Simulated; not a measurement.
# BCl₂HO with the probe Li+: a probe moved round a molecule

A grid of calculations on BCl₂HO (SMILES OB(Cl)Cl) with the probe Li+, to see where the energy is lowest and how it rises around there.

The runs use an electronic-structure code; RKS PBE0-D4/def2-TZVP.

## 1. Starting geometry

SMILES `OB(Cl)Cl`, 5 atoms, charge 0, spin multiplicity 1.

Atoms are counted from 1 here; the program's logs count them from 0.

Bond lengths: O1–B2 1.351 Å, O1–H5 0.976 Å, B2–Cl3 1.760 Å, B2–Cl4 1.777 Å. Angles: B2–O1–H5 112.2°, O1–B2–Cl3 118.6°, O1–B2–Cl4 121.5°, Cl3–B2–Cl4 119.9°.

Coordinates:

```csv
atom,x (Å),y (Å),z (Å)
O1,0.7865,0.6610,0.3943
B2,-0.1223,-0.2866,0.0740
Cl3,-0.3117,-1.6685,1.1470
Cl4,-1.1162,-0.1613,-1.3940
H5,0.8136,1.3817,-0.2628
```

This geometry comes from a loose relaxation at PBE in a small basis, which is not shown.

## 2. The minimum at this level

input.yaml

```yaml
crystal:
  periodic: [false, false, false]
  atoms:
    - { symbol: O, position_ang: [0.786473, 0.660998, 0.394291] }
    - { symbol: B, position_ang: [-0.122293, -0.286627, 0.074028] }
    - { symbol: Cl, position_ang: [-0.311689, -1.668523, 1.147048] }
    - { symbol: Cl, position_ang: [-1.116188, -0.16127, -1.393992] }
    - { symbol: H, position_ang: [0.813597, 1.381723, -0.262775] }
basis:
  gaussian: { orbitals: def2-TZVP }
hamiltonian:
  xc: pbe0
  dispersion: d4
output:
  forces: true
relax:
  f_tol: 0.003
  max_steps: 120
```

Started as:

```bash
dft run input.yaml --threads 1 --pin off --max-ram 2560MiB --backend cpu --events-out ev --progress --plain --runs-dir out
```

Standard output (excerpt; [...] marks lines left out):

```text
Warning: RAYON_NUM_THREADS=1 ignored (pool sized by the plan → 1); use --threads N
[...]
Functional definition: PBE0
[...]
900 factors; their error is unknown
[...]
mean field -27779.29103527 eV, -1020.8701160663 hartree, gradient 2.6e-5 eV, S^2 0.000000; 0 other end points of the search recorded, 0 dependent functions left out
[...]
reference -27779.29106024 eV, -1020.8701169840 hartree; 24, 24 occupied and 118, 118 virtual orbitals, 900 factors
relax step   1: F+E_penalty+E_count = -27779.38811396 eV  Δ(F+E_penalty+E_count) = +0.000e0 eV  max|allowed force component| = 6.190e-1 eV/Å  Δτ_max = 0.0000 Å  (26 SCF iters, accepted)
[...]
relax step   5: F+E_penalty+E_count = -27779.40124465 eV  Δ(F+E_penalty+E_count) = +8.598e-4 eV  max|allowed force component| = 9.583e-2 eV/Å  Δτ_max = 0.0129 Å  (30 SCF iters, rejected (line search))
[...]
relax step   6: F+E_penalty+E_count = -27779.40218060 eV  Δ(F+E_penalty+E_count) = -7.619e-5 eV  max|allowed force component| = 4.174e-4 eV/Å  Δτ_max = 0.0023 Å  (33 SCF iters, accepted)
900 factors; their error is unknown
[...]
mean field -27779.30476050 eV, -1020.8706204592 hartree, gradient 5.8e-5 eV, S^2 0.000000; 1 other end points of the search recorded, 0 dependent functions left out
[...]
reference -27779.30478538 eV, -1020.8706213736 hartree; 24, 24 occupied and 118, 118 virtual orbitals, 900 factors
Total energy: -27779.40220548 eV, -1020.8742014965 hartree
Atom 0 at     0.777188     0.657495     0.384923 Å, force     0.000079     0.000418    -0.000335 eV/Å
Atom 1 at    -0.122777    -0.285650     0.072415 Å, force    -0.000273     0.000041    -0.000191 eV/Å
Atom 2 at    -0.309904    -1.655662     1.137136 Å, force    -0.000002    -0.000207     0.000116 eV/Å
Atom 3 at    -1.109941    -0.165273    -1.381706 Å, force     0.000087    -0.000046     0.000105 eV/Å
Atom 4 at     0.815334     1.375391    -0.254168 Å, force     0.000108    -0.000205     0.000305 eV/Å
Dipole moment:     0.091506     0.316202    -0.180228 e Å
```

It took 31 s on 1 thread of Arm Neoverse V2, shared host; peak memory 0.26 GiB.

Step by step:

```csv
step,energy from step 1 (eV),largest force component (eV/Å)
1,0.0000,0.6190
2,-0.0117,0.2211
3,-0.0139,0.0316
4,-0.0140,0.0527
5,-0.0131,0.0958
6,-0.0141,0.0004
```

Distances of close pairs at the start and the end, largest changes first:

```csv
bond,before (Å),after (Å),change (Å)
B2–Cl4,1.777,1.762,-0.016
B2–Cl3,1.760,1.745,-0.015
O1–H5,0.976,0.962,-0.014
O1–B2,1.351,1.341,-0.011
```

## 3. The part Li+ alone, at the geometry typed

input.yaml

```yaml
crystal:
  periodic: [false, false, false]
  atoms:
    - { symbol: Li, position_ang: [0.0, 0.0, 0.0] }
total_charge: 1
basis:
  gaussian: { orbitals: def2-TZVP }
hamiltonian:
  xc: pbe0
```

Started as:

```bash
dft run input.yaml --threads 1 --pin off --max-ram 2560MiB --backend cpu --events-out ev --progress --plain --runs-dir out
```

Standard output:

```text
Warning: RAYON_NUM_THREADS=1 ignored (pool sized by the plan → 1); use --threads N
Engine: dft, aarch64-unknown-linux-gnu
[... 1 set-up line as earlier in the session ...]
  parameter a = 0.25
  parameter kappa = 0.804
  parameter beta = 0.06672455060314922
  exchange = (1 - a)*pbe_x(kappa = kappa, mu = beta*pi^2/3) + a*exact_x
  correlation = pbe_c(beta = beta)
122 factors; their error is unknown
mean field evaluation 1: about -197.6199 eV, gradient 3.2e-1 eV
mean field evaluation 2: about -197.6200 eV, gradient 2.4e-2 eV
mean field evaluation 4: about -197.6198 eV, gradient 2.1e-3 eV
mean field evaluation 8: about -197.6198 eV, gradient 9.2e-6 eV
mean field -197.61984855 eV, -7.2623954826 hartree, gradient 9.2e-6 eV, S^2 0.000000; 0 other end points of the search recorded, 0 dependent functions left out
reference -197.61985320 eV, -7.2623956535 hartree; 1, 1 occupied and 13, 13 virtual orbitals, 122 factors
Total energy: -197.61985320 eV, -7.2623956535 hartree
```

Wall time 0.15 s (1 thread of Arm Neoverse V2, shared host); peak memory 0.057 GiB.

## 4. Plan of the scan

The probe is moved over the plane through the molecule's long axis and the normal of its main plane (x and y are the axes of that plane, centred on the molecule).

- x of the probe's Li atom: 19 values from −4.86 to 4.86 Å
- z of the probe's Li atom: 13 values from −3.24 to 3.24 Å

Nothing else is relaxed (molecule and probe rigid). Energies count from molecule and probe far apart, each relaxed in its own basis (no counterpoise correction). Points are written as (first, second).

The probe Li+ moves over a plane: the plane through the molecule's long axis and the normal of its main plane. The molecule is turned into the frame of its main axes, as the inputs below show.

Below, 3 of the grid's runs; all are launched alike.

## 5. Point (3.24 Å, −1.08 Å)

input.yaml

```yaml
crystal:
  periodic: [false, false, false]
  atoms:
    - { symbol: O, position_ang: [0.099393, 1.441588, 4.0e-06] }
    - { symbol: B, position_ang: [0.001443, 0.104604, -9.0e-06] }
    - { symbol: Cl, position_ang: [1.464882, -0.846147, 3.0e-06] }
    - { symbol: Cl, position_ang: [-1.565718, -0.700044, 3.0e-06] }
    - { symbol: H, position_ang: [-0.753294, 1.886776, 2.3e-05] }
    - { symbol: Li, position_ang: [3.24, 0.0, -1.08] }
total_charge: 1
basis:
  gaussian: { orbitals: def2-TZVP }
hamiltonian:
  xc: pbe0
  dispersion: d4
output:
  forces: true
```

Started as:

```bash
dft run input.yaml --threads 1 --pin off --max-ram 2560MiB --backend cpu --events-out ev --progress --plain --runs-dir out
```

Standard output (excerpt; [...] marks lines left out):

```text
Warning: RAYON_NUM_THREADS=1 ignored (pool sized by the plan → 1); use --threads N
[...]
[... 1 set-up line as earlier in the session ...]
[...]
1029 factors; their error is unknown
[...]
mean field -27977.75225508 eV, -1028.1634313726 hartree, gradient 6.0e-5 eV, S^2 0.000000; 0 other end points of the search recorded, 0 dependent functions left out
[...]
reference -27977.75229280 eV, -1028.1634327588 hartree; 25, 25 occupied and 131, 131 virtual orbitals, 1029 factors
Total energy: -27977.86791961 eV, -1028.1676819658 hartree
Atom 0 at     0.099393     1.441588     0.000004 Å, force     0.551777    -0.602388    -0.084631 eV/Å
Atom 1 at     0.001443     0.104604    -0.000009 Å, force    -2.158241     0.998872     0.000817 eV/Å
Atom 2 at     1.464882    -0.846147     0.000003 Å, force     0.799790    -0.797834     0.101558 eV/Å
Atom 3 at    -1.565718    -0.700044     0.000003 Å, force     0.829593     0.091091     0.022641 eV/Å
Atom 4 at    -0.753294     1.886776     0.000023 Å, force    -0.114289     0.134954     0.018210 eV/Å
Atom 5 at     3.240000     0.000000    -1.080000 Å, force     0.091370     0.175306    -0.058595 eV/Å
Dipole moment:     2.169920     0.466894    -0.825398 e Å
```

Wall time 6 s (1 thread of Arm Neoverse V2, shared host); peak memory 0.3 GiB.

That is −0.85 eV from the zero.

## 6. The run at (2.16 Å, 3.24 Å)

input.yaml, as its differences from that of step 5:

```diff
@@ -8,3 +8,3 @@
     - { symbol: H, position_ang: [-0.753294, 1.886776, 2.3e-05] }
-    - { symbol: Li, position_ang: [3.24, 0.0, -1.08] }
+    - { symbol: Li, position_ang: [2.16, 0.0, 3.24] }
 total_charge: 1
```

Started as:

```bash
dft run input.yaml --threads 1 --pin off --max-ram 2560MiB --backend cpu --events-out ev --progress --plain --runs-dir out
```

Standard output (excerpt; [...] marks lines left out):

```text
Warning: RAYON_NUM_THREADS=1 ignored (pool sized by the plan → 1); use --threads N
[...]
[... 1 set-up line as earlier in the session ...]
[...]
1029 factors; their error is unknown
[...]
mean field -27977.25199575 eV, -1028.1450471814 hartree, gradient 6.5e-6 eV, S^2 0.000000; 0 other end points of the search recorded, 0 dependent functions left out
[...]
reference -27977.25203742 eV, -1028.1450487125 hartree; 25, 25 occupied and 131, 131 virtual orbitals, 1029 factors
Total energy: -27977.41213437 eV, -1028.1509321671 hartree
Atom 0 at     0.099393     1.441588     0.000004 Å, force     0.275955    -0.211239     0.252879 eV/Å
Atom 1 at     0.001443     0.104604    -0.000009 Å, force    -1.041820     0.244187    -0.277602 eV/Å
Atom 2 at     1.464882    -0.846147     0.000003 Å, force     0.501628    -0.147349     0.386185 eV/Å
Atom 3 at    -1.565718    -0.700044     0.000003 Å, force     0.384848     0.083448     0.049715 eV/Å
Atom 4 at    -0.753294     1.886776     0.000023 Å, force    -0.087854     0.092850    -0.092476 eV/Å
Atom 5 at     2.160000     0.000000     3.240000 Å, force    -0.032757    -0.061896    -0.318701 eV/Å
Dipole moment:     1.567711     0.486149     2.774534 e Å
```

Wall time 6.2 s (1 thread of Arm Neoverse V2, shared host); peak memory 0.3 GiB.

On the map this point reads −0.39 eV.

## 7. The run at (−0.54 Å, 1.62 Å)

input.yaml, as its differences from that of step 6:

```diff
@@ -8,3 +8,3 @@
     - { symbol: H, position_ang: [-0.753294, 1.886776, 2.3e-05] }
-    - { symbol: Li, position_ang: [2.16, 0.0, 3.24] }
+    - { symbol: Li, position_ang: [-0.54, 0.0, 1.62] }
 total_charge: 1
```

Started as:

```bash
dft run input.yaml --threads 1 --pin off --max-ram 2560MiB --backend cpu --events-out ev --progress --plain --runs-dir out
```

Standard output (excerpt; [...] marks lines left out):

```text
Warning: RAYON_NUM_THREADS=1 ignored (pool sized by the plan → 1); use --threads N
[...]
[... 1 set-up line as earlier in the session ...]
[...]
1029 factors; their error is unknown
[...]
mean field -27976.01252951 eV, -1028.0994976373 hartree, gradient 5.2e-5 eV, S^2 0.000000; 0 other end points of the search recorded, 0 dependent functions left out
[...]
reference -27976.01255982 eV, -1028.0994987508 hartree; 25, 25 occupied and 131, 131 virtual orbitals, 1029 factors
Total energy: -27976.13029332 eV, -1028.1038253774 hartree
Atom 0 at     0.099393     1.441588     0.000004 Å, force    -0.288238    -0.654114     0.952075 eV/Å
Atom 1 at     0.001443     0.104604    -0.000009 Å, force     2.263260     0.031348    -5.345520 eV/Å
Atom 2 at     1.464882    -0.846147     0.000003 Å, force    -0.681037     0.325998     0.419364 eV/Å
Atom 3 at    -1.565718    -0.700044     0.000003 Å, force    -0.663771    -0.367091    -0.627998 eV/Å
Atom 4 at    -0.753294     1.886776     0.000023 Å, force    -0.183074     0.525683    -0.357365 eV/Å
Atom 5 at    -0.540000     0.000000     1.620000 Å, force    -0.447140     0.138175     4.959444 eV/Å
Dipole moment:    -0.584354     0.412067     0.958121 e Å
```

It took 6.5 s on 1 thread of Arm Neoverse V2, shared host; peak memory 0.31 GiB.

Energy on the map's scale: 0.89 eV.

## 8. The map

96 points were computed, 89 more follow by symmetry, and 62 have no value (skipped by design, atoms too close, or no result). Energies in eV, from molecule and probe far apart, each relaxed in its own basis (no counterpoise correction); the table lists every other line.

| z of the probe's Li atom (Å) ↓, x of the probe's Li atom (Å) → | −4.86 | −3.78 | −2.70 | −1.62 | −0.54 | 0.54 | 1.62 | 2.70 | 3.78 | 4.86 |
| --- | --- | --- | --- | --- | --- | --- | --- | --- | --- | --- |
| 3.24 | −0.02 | −0.09 | −0.19 | −0.25 | −0.26 | −0.32 | −0.39 | −0.36 | −0.25 | −0.17 |
| 2.70 | −0.05 | −0.17 | −0.34 | −0.38 | −0.31 | −0.39 | −0.57 | −0.54 | −0.35 | −0.21 |
| 2.16 | −0.08 | −0.27 | −0.49 | −0.44 | −0.27 | −0.39 | −0.70 | −0.72 | −0.48 | −0.26 |
| 1.62 | −0.11 | −0.37 | −0.44 | – | 0.89 | 0.73 | – | −0.83 | −0.61 | −0.31 |
| 1.08 | −0.15 | −0.45 | – | – | – | – | – | −0.24 | −0.71 | −0.35 |
| 0.54 | −0.17 | −0.49 | – | – | – | – | – | – | −0.78 | −0.38 |
| 0.00 | −0.18 | −0.49 | – | – | – | – | – | – | −0.80 | −0.40 |
| −0.54 | −0.17 | −0.49 | – | – | – | – | – | – | −0.78 | −0.38 |
| −1.08 | −0.15 | −0.45 | – | – | – | – | – | −0.24 | −0.71 | −0.35 |
| −1.62 | −0.11 | −0.37 | −0.44 | – | 0.89 | 0.73 | – | −0.83 | −0.61 | −0.31 |
| −2.16 | −0.08 | −0.27 | −0.49 | −0.44 | −0.27 | −0.39 | −0.70 | −0.72 | −0.48 | −0.26 |
| −2.70 | −0.05 | −0.17 | −0.34 | −0.38 | −0.31 | −0.39 | −0.57 | −0.54 | −0.35 | −0.21 |
| −3.24 | −0.02 | −0.09 | −0.19 | −0.25 | −0.26 | −0.32 | −0.39 | −0.36 | −0.25 | −0.17 |

On the same grid, charge on the probe (e):

```
z of the probe's Li atom (Å) ↓, x of the probe's Li atom (Å) →  −4.86  −3.78  −2.70  −1.62  −0.54   0.54   1.62   2.70   3.78   4.86
                                                          3.24  0.992  0.979  0.961  0.953  0.956  0.956  0.956  0.965  0.982  0.993
                                                          2.70  0.987  0.964  0.936  0.922  0.919  0.920  0.928  0.942  0.969  0.989
                                                          2.16  0.980  0.946  0.911  0.880  0.860  0.866  0.892  0.920  0.953  0.983
                                                          1.62  0.973  0.930  0.884      –  0.795  0.806      –  0.896  0.938  0.977
                                                          1.08  0.966  0.918      –      –      –      –      –  0.872  0.926  0.971
                                                          0.54  0.962  0.909      –      –      –      –      –      –  0.919  0.967
                                                          0.00  0.960  0.905      –      –      –      –      –      –  0.916  0.965
                                                         −0.54  0.962  0.909      –      –      –      –      –      –  0.919  0.967
                                                         −1.08  0.966  0.918      –      –      –      –      –  0.872  0.926  0.971
                                                         −1.62  0.973  0.930  0.884      –  0.795  0.806      –  0.896  0.938  0.977
                                                         −2.16  0.980  0.946  0.911  0.880  0.860  0.866  0.892  0.920  0.953  0.983
                                                         −2.70  0.987  0.964  0.936  0.922  0.919  0.920  0.928  0.942  0.969  0.989
                                                         −3.24  0.992  0.979  0.961  0.953  0.956  0.956  0.956  0.965  0.982  0.993
```

## 9. Outcome

```
                                            quantity                                                                                 value
                                        lowest point                                  (3.24 Å, −1.08 Å) [nearest 1 Cl at 2.24 Å], −0.85 eV
highest computed point (blank points may lie higher)                                          (−0.54 Å, −1.62 Å), 1.74 eV above the lowest
                             charge on the probe (e)  0.795 at (−0.54 Å, −1.62 Å) to 0.993 at (4.86 Å, −3.24 Å); 0.901 at the lowest point
                             time for the whole task                                                       11 min on 1 thread, shared host
```

In words: The lowest computed point is at (3.24 Å, −1.08 Å) [nearest 1 Cl at 2.24 Å], −0.85 eV from molecule and probe far apart, each relaxed in its own basis (no counterpoise correction). The grid is coarse, so the lowest point of the scanned range may lie between grid points; coordinates that were held can hide deeper minima. The highest computed point, (−0.54 Å, 1.62 Å) [nearest 1 B at 1.71 Å], lies 1.74 eV above the lowest. Between some neighbouring points the energy changes steeply, from close contacts of the rigid frames or a change of state; the map doesn't tell which. No counterpoise correction was made, so wells between separate parts tend to come out somewhat too deep.
